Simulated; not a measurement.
# SiHCl2F (SMILES F[SiH](Cl)Cl) at B3LYP/def2-SVPD

What is the electronic atomisation energy of SiHCl2F at B3LYP/def2-SVPD? 

Program for the calculation: unnamed code.

62 further runs of the same task are left out: 62 set aside as unsound or not needed.

## Step 1: The molecule

The species is SiHCl2F (5 atoms), meant as a singlet with charge 0. SMILES: `F[SiH](Cl)Cl`. The shape is that of a PBE0-D4/def2-TZVP optimisation.

Bond lengths: F1–Si2 1.581 Å, Si2–Cl3 2.024 Å, Si2–Cl4 2.024 Å, Si2–H5 1.467 Å. Angles: F1–Si2–Cl3 108.4°, F1–Si2–Cl4 108.4°, Cl3–Si2–Cl4 110.2°, F1–Si2–H5 109.1°, Cl3–Si2–H5 110.4°, Cl4–Si2–H5 110.4°.

## Step 2: A single-point energy at B3LYP/def2-SVPD

run.yaml reads:

```yaml
crystal:
  periodic: [false, false, false]
  atoms:
    - symbol: F
      position_ang: [0.035500, -0.682700, 1.466900]
    - symbol: Si
      position_ang: [0.115700, -0.048400, 0.020800]
    - symbol: Cl
      position_ang: [-0.511900, 1.872300, 0.131500]
    - symbol: Cl
      position_ang: [-1.092800, -1.108700, -1.208300]
    - symbol: H
      position_ang: [1.503300, -0.106100, -0.452400]
basis:
  gaussian: {orbitals: def2-SVPD}
output: {orbitals: {seedname: orbitals}}
hamiltonian: {xc: {name: B3LYP}}
accuracy: high
```

The run is started by

```bash
$ dft run run.yaml --threads 1 --pin off --max-ram 3480MiB --events-out events.jsonl --progress --plain --runs-dir runs
```

What it wrote:

```text
Warning: RAYON_NUM_THREADS=1 ignored (pool sized by the plan → 1); use --threads N
Functional definition: B3LYP
  name "B3LYP"
  parameter a0 = 0.2
  parameter ax = 0.72
  parameter ac = 0.81
  exchange = (1 - a0 - ax)*slater_x + ax*b88_x + a0*exact_x
  correlation = (1 - ac)*vwn_rpa_c + ac*lyp_c
2049 factors; integrals over basis functions are off by at most 3.2e-9 eV
mean field evaluation 1: about -35647.6814 eV, gradient 3.4e1 eV
mean field evaluation 2: about -35644.5889 eV, gradient 5.8e1 eV
mean field evaluation 4: about -35649.6071 eV, gradient 1.3e0 eV
mean field evaluation 8: about -35649.7147 eV, gradient 4.1e-2 eV
mean field evaluation 16: about -35649.7147 eV, gradient 3.7e-6 eV
mean field -35649.71472725 eV, -1310.1028519821 hartree, gradient 9.3e-8 eV, S^2 0.000000; 0 other end points of the search recorded, 0 dependent functions left out
reference -35649.71476299 eV, -1310.1028532953 hartree; 29, 29 occupied and 80, 80 virtual orbitals, 2049 factors
Total energy: -35649.71476299 eV, -1310.1028532953 hartree
```

It took 3.3 s on 1 thread of AMD EPYC 9R45 (Zen 5), shared host; peak memory 0.4 GiB.

## Step 3: The Cl atom, same level

job.yaml reads:

```yaml
crystal:
  periodic: [false, false, false]
  atoms:
    - {symbol: Cl, position_ang: [0.000000, 0.000000, 0.000000]}
basis:
  gaussian:
    orbitals: def2-SVPD
accuracy: high
hamiltonian:
  xc: {name: B3LYP}
magnetization:
  spin_polarized: true
  initial_magnetization: 1
```

Run the same way, it converges to -460.01590 Eh (log not shown).

## Step 4: The F atom at the same level

job.yaml reads:

```yaml
crystal:
  periodic: [false, false, false]
  atoms:
    - {symbol: F, position_ang: [0.000000, 0.000000, 0.000000]}
basis:
  gaussian:
    orbitals: def2-SVPD
magnetization:
  spin_polarized: true
  initial_magnetization: 1
hamiltonian:
  xc: {name: B3LYP}
accuracy: high
```

Run the same way, it converges to -99.65309 Eh (log not shown).

## Step 5: The H atom, same level

run.yaml reads:

```yaml
basis:
  gaussian: {orbitals: def2-SVPD}
crystal:
  periodic: [false, false, false]
  atoms:
    - {symbol: H, position_ang: [0.000000, 0.000000, 0.000000]}
magnetization: {spin_polarized: true, initial_magnetization: 1}
hamiltonian: {xc: {name: B3LYP}}
accuracy: high
```

Run the same way, it converges to -0.50126 Eh (log not shown).

## Step 6: The Si atom at the same level

run.yaml reads:

```yaml
crystal:
  periodic: [false, false, false]
  atoms:
    - {symbol: Si, position_ang: [0.000000, 0.000000, 0.000000]}
basis:
  gaussian: {orbitals: def2-SVPD}
magnetization: {spin_polarized: true, initial_magnetization: 2}
hamiltonian: {xc: {name: B3LYP}}
accuracy: high
```

Run the same way, it converges to -289.29459 Eh (log not shown).

## Step 7: Summary of results

Level: B3LYP/def2-SVPD.

| quantity | value |
| --- | --- |
| molecule: total energy | -1310.10285 Eh |
| molecule: HOMO energy | -9.46 eV |
| molecule: LUMO energy | -0.31 eV |
| molecule: HOMO–LUMO gap | 9.15 eV |
| Cl atom: total energy | -460.01590 Eh |
| Cl atom: ⟨S²⟩ | 0.752 |
| F atom: total energy | -99.65309 Eh |
| F atom: ⟨S²⟩ | 0.752 |
| H atom: total energy | -0.50126 Eh |
| H atom: ⟨S²⟩ | 0.750 |
| Si atom: total energy | -289.29459 Eh |
| Si atom: ⟨S²⟩ | 2.004 |
| electronic atomisation energy | 16.928 eV |

**Reading.** Taking the molecule apart into free atoms costs 16.93 eV (1633 kJ/mol), before zero-point energy and without spin-orbit coupling.
